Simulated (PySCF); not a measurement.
# VCl6 (-3): ligand-field states, part 2 of 2

PySCF 2.14.0. Atoms count from 0. The steps go on from the part before.

### 7 Ligand-field states: state-averaged CASSCF (bond length × 1.05) in water

What the job is given:

```
{"job": {"kind": "lf", "basis": {"metal": "x2c-TZVPall", "ligand": "x2c-SVPall"}, "nevpt": true, "solvent": "water", "reuse": true}, "charge": -3, "metal": "V", "open_shell": "d2"}
V      0.000000     0.000000     0.000000
Cl     0.000000     0.000000     2.467500
Cl     0.000000     0.000000    -2.467500
Cl     2.467500     0.000000     0.000000
Cl    -2.467500     0.000000     0.000000
Cl     0.000000     2.467500     0.000000
Cl    -0.000000    -2.467500     0.000000
```

Level: state-averaged CASSCF of the metal d shell, SC-NEVPT2 on the averaged canonical orbitals, state-interaction spin-orbit coupling.

The program printed:

```text
basis functions 156, electrons 128, active (2e, 5o)
start from the orbitals of the previous structure
stage 1: DIIS on the effective Fock matrix, level shift 0.30
cycle   1  E = -3713.0368371727  dE = -3.713e+03  max|g| = 1.159e+00
cycle   2  E = -3713.3317678762  dE = -2.949e-01  max|g| = 1.592e-01
cycle   3  E = -3713.3411199184  dE = -9.352e-03  max|g| = 8.763e-02
cycle   4  E = -3713.3462299366  dE = -5.110e-03  max|g| = 5.934e-02
cycle   5  E = -3713.3450283097  dE =  1.202e-03  max|g| = 6.544e-02
cycle   6  E = -3713.3472120461  dE = -2.184e-03  max|g| = 5.121e-02
cycle   7  E = -3713.3472278622  dE = -1.582e-05  max|g| = 4.715e-02
cycle   8  E = -3713.3467671680  dE =  4.607e-04  max|g| = 5.171e-02
cycle   9  E = -3713.3465034967  dE =  2.637e-04  max|g| = 5.165e-02
cycle  10  E = -3713.3458362546  dE =  6.672e-04  max|g| = 5.835e-02
cycle  11  E = -3713.3435101333  dE =  2.326e-03  max|g| = 7.294e-02
cycle  12  E = -3713.3369292956  dE =  6.581e-03  max|g| = 1.006e-01
cycle  13  E = -3713.3197609476  dE =  1.717e-02  max|g| = 1.415e-01
cycle  14  E = -3713.2848745669  dE =  3.489e-02  max|g| = 2.081e-01
cycle  15  E = -3713.2124896978  dE =  7.238e-02  max|g| = 2.945e-01
stage 2: quasi-Newton rotations from the point of smallest gradient
cycle  17  E = -3713.3495270344  dE = -2.299e-03  max|g| = 2.971e-02
cycle  18  E = -3713.3502371338  dE = -7.101e-04  max|g| = 3.886e-03
cycle  19  E = -3713.3502590169  dE = -2.188e-05  max|g| = 1.077e-03
cycle  20  E = -3713.3502610229  dE = -2.006e-06  max|g| = 2.438e-04
cycle  21  E = -3713.3502611211  dE = -9.823e-08  max|g| = 8.404e-05
cycle  22  E = -3713.3502611330  dE = -1.189e-08  max|g| = 1.390e-05
cycle  23  E = -3713.3502611332  dE = -2.160e-10  max|g| = 4.036e-06
converged average energy = -3713.3502611332

 mult deg   label        CASSCF/cm-1   NEVPT2/cm-1
   3   3   3T1g                0.0           0.0
   3   3   3T2g             8692.7       10595.4
   1   3   1T2g            13688.4       11736.8
   1   2   1Eg             14261.2       12132.1
   3   3   3T1g            21690.9       20355.9
   3   1   3A2g            18746.1       22466.0
   1   3   1T2g            24380.3       23876.4
   1   1   1A1g            26334.2       24316.2
   1   3   1T1g            27042.1       26625.8
   1   2   1Eg             33598.6       35023.4
   1   1   1A1g            55603.4       50414.7

spin-orbit levels / cm-1
      0.00  x2  3T1g 1.00
      6.20  x3  3T1g 1.00
    274.68  x3  3T1g 1.00
    409.26  x1  3T1g 1.00
  10642.25  x1  3T2g 1.00
  10648.24  x3  3T2g 0.97 1T2g 0.03
  10790.98  x3  3T2g 1.00
  10794.28  x2  3T2g 1.00
  11918.95  x3  1T2g 0.97 3T2g 0.03
  12274.84  x2  1Eg 1.00
  20323.96  x1  3T1g 1.00
  20416.59  x3  3T1g 1.00
  20586.37  x3  3T1g 1.00
  20590.05  x2  3T1g 1.00
  22597.18  x3  3A2g 0.99
  24044.89  x3  1T2g 0.99
  24465.92  x1  1A1g 1.00
  26772.47  x3  1T1g 1.00
  35172.11  x2  1Eg 1.00
  50565.24  x1  1A1g 1.00
```

It took 12 s on 1 thread of Arm Neoverse V2, shared host; peak memory 0.44 GiB.

Key values:

```csv
quantity,value
spin-orbit constant ζ,179 cm⁻¹
```

Powder susceptibility:

| T (K) | χT (cm³ K/mol) | μ(eff) |
| --- | --- | --- |
| 2 | 0.039 | 0.56 |
| 20 | 0.146 | 1.08 |
| 100 | 0.430 | 1.85 |
| 300 | 0.914 | 2.70 |

### 8 Ligand-field states: state-averaged CASSCF (bond length × 1.09) in water

What the job is given:

```
{"job": {"kind": "lf", "basis": {"metal": "x2c-TZVPall", "ligand": "x2c-SVPall"}, "nevpt": true, "solvent": "water", "reuse": true}, "charge": -3, "metal": "V", "open_shell": "d2"}
V      0.000000     0.000000     0.000000
Cl     0.000000     0.000000     2.561500
Cl     0.000000     0.000000    -2.561500
Cl     2.561500     0.000000     0.000000
Cl    -2.561500     0.000000     0.000000
Cl     0.000000     2.561500     0.000000
Cl    -0.000000    -2.561500     0.000000
```

Method: state-averaged CASSCF of the metal d shell, SC-NEVPT2 on the averaged canonical orbitals, state-interaction spin-orbit coupling.

The program printed:

```text
basis functions 156, electrons 128, active (2e, 5o)
start from the orbitals of the previous structure
stage 1: DIIS on the effective Fock matrix, level shift 0.30
cycle   1  E = -3712.9770028266  dE = -3.713e+03  max|g| = 1.131e+00
cycle   2  E = -3713.3249481203  dE = -3.479e-01  max|g| = 1.587e-01
cycle   3  E = -3713.3301837880  dE = -5.236e-03  max|g| = 1.423e-01
cycle   4  E = -3713.3494206566  dE = -1.924e-02  max|g| = 3.686e-02
cycle   5  E = -3713.3455518357  dE =  3.869e-03  max|g| = 6.034e-02
cycle   6  E = -3713.3463687622  dE = -8.169e-04  max|g| = 6.403e-02
cycle   7  E = -3713.3475407533  dE = -1.172e-03  max|g| = 4.305e-02
cycle   8  E = -3713.3466398425  dE =  9.009e-04  max|g| = 4.726e-02
cycle   9  E = -3713.3459406636  dE =  6.992e-04  max|g| = 5.439e-02
cycle  10  E = -3713.3423905299  dE =  3.550e-03  max|g| = 8.198e-02
cycle  11  E = -3713.3291026708  dE =  1.329e-02  max|g| = 1.268e-01
cycle  12  E = -3713.2887122552  dE =  4.039e-02  max|g| = 2.181e-01
cycle  13  E = -3713.1558940438  dE =  1.328e-01  max|g| = 4.094e-01
cycle  14  E = -3712.5527500494  dE =  6.031e-01  max|g| = 1.116e+00
cycle  15  E = -3711.5901256375  dE =  9.626e-01  max|g| = 1.869e+00
stage 2: quasi-Newton rotations from the point of smallest gradient
cycle  17  E = -3713.3510776863  dE = -1.657e-03  max|g| = 1.830e-02
cycle  18  E = -3713.3514532227  dE = -3.755e-04  max|g| = 2.162e-03
cycle  19  E = -3713.3514678394  dE = -1.462e-05  max|g| = 5.568e-04
cycle  20  E = -3713.3514687013  dE = -8.619e-07  max|g| = 1.414e-04
cycle  21  E = -3713.3514687502  dE = -4.890e-08  max|g| = 3.584e-05
cycle  22  E = -3713.3514687564  dE = -6.196e-09  max|g| = 1.031e-05
cycle  23  E = -3713.3514687568  dE = -3.783e-10  max|g| = 1.213e-06
converged average energy = -3713.3514687568

 mult deg   label        CASSCF/cm-1   NEVPT2/cm-1
   3   3   3T1g                0.0           0.0
   3   3   3T2g             7139.8        8836.4
   1   3   1T2g            13804.7       11890.7
   1   2   1Eg             14485.2       12381.3
   3   1   3A2g            15519.8       18883.4
   3   3   3T1g            20476.3       18917.5
   1   3   1T2g            23309.3       22557.1
   1   1   1A1g            25687.6       23971.7
   1   3   1T1g            25765.6       25171.8
   1   2   1Eg             30690.2       31721.8
   1   1   1A1g            54018.7       48233.8

spin-orbit levels / cm-1
      0.00  x2  3T1g 1.00
      7.72  x3  3T1g 1.00
    282.24  x3  3T1g 1.00
    420.71  x1  3T1g 1.00
   8888.01  x1  3T2g 1.00
   8917.78  x3  3T2g 0.99
   9038.29  x3  3T2g 1.00
   9043.06  x2  3T2g 1.00
  12052.06  x3  1T2g 0.99
  12527.24  x2  1Eg 1.00
  18886.05  x1  3T1g 1.00
  18980.71  x3  3T1g 1.00
  19032.95  x3  3A2g 1.00
  19158.69  x3  3T1g 1.00
  19161.59  x2  3T1g 1.00
  22718.42  x3  1T2g 1.00
  24125.33  x1  1A1g 1.00
  25323.78  x3  1T1g 1.00
  31876.06  x2  1Eg 1.00
  48390.24  x1  1A1g 1.00
```

Run time: 12 s. Hardware: 1 thread of Arm Neoverse V2, shared host; peak memory 0.44 GiB.

From this job:

```
             quantity     value
spin-orbit constant ζ  182 cm⁻¹
```

Powder susceptibility:

```csv
T (K),χT (cm³ K/mol),μ(eff)
2,0.029,0.48
20,0.136,1.04
100,0.419,1.83
300,0.912,2.70
```

### 9 Ligand field across the series

From the NEVPT2 states (cm⁻¹; the spread is that of the fitted one-electron ligand-field levels):

```
step             setting  ground state     next state  orbital spread  Racah B    ζ  μ(eff), 300 K
   2            as given          3T1g  1T2g at 11430           14436      763  174           2.71
   3  bond length × 0.92          3T1g  1T2g at 10579           22067      722  163           2.72
   4  bond length × 0.95          3T1g  1T2g at 10959           18763      741  168           2.72
   5  bond length × 0.98          3T1g  1T2g at 11263           16006      755  172           2.71
   6  bond length × 1.02          3T1g  1T2g at 11571           13058      769  176           2.71
   7  bond length × 1.05          3T1g  3T2g at 10595           11310      777  179           2.70
   8  bond length × 1.09          3T1g   3T2g at 8836            9465      785  182           2.70
```

### 10 Results

The summary covers parts 1 to 2.

```
                                                         quantity       value
   spin-orbit constant ζ (step 2, state-averaged CASSCF in water)    174 cm⁻¹
ground multiplicity, μ(eff) at 300 K (step 2, 6 donors at 2.35 Å)  3, 2.71 μB
ground multiplicity, μ(eff) at 300 K (step 3, 6 donors at 2.16 Å)  3, 2.72 μB
ground multiplicity, μ(eff) at 300 K (step 4, 6 donors at 2.23 Å)  3, 2.72 μB
ground multiplicity, μ(eff) at 300 K (step 5, 6 donors at 2.30 Å)  3, 2.71 μB
ground multiplicity, μ(eff) at 300 K (step 6, 6 donors at 2.40 Å)  3, 2.71 μB
ground multiplicity, μ(eff) at 300 K (step 7, 6 donors at 2.47 Å)  3, 2.70 μB
ground multiplicity, μ(eff) at 300 K (step 8, 6 donors at 2.56 Å)  3, 2.70 μB
```

In step 2, χT goes from 0.06 at 2 K to 0.92 cm³ K/mol at 300 K, as higher levels fill or mix in. The spread of the ligand-field levels runs from 9465 cm⁻¹ (bond length × 1.09) to 22067 cm⁻¹ (bond length × 0.92); μ(eff) at 300 K: 2.70 to 2.72 μB. 
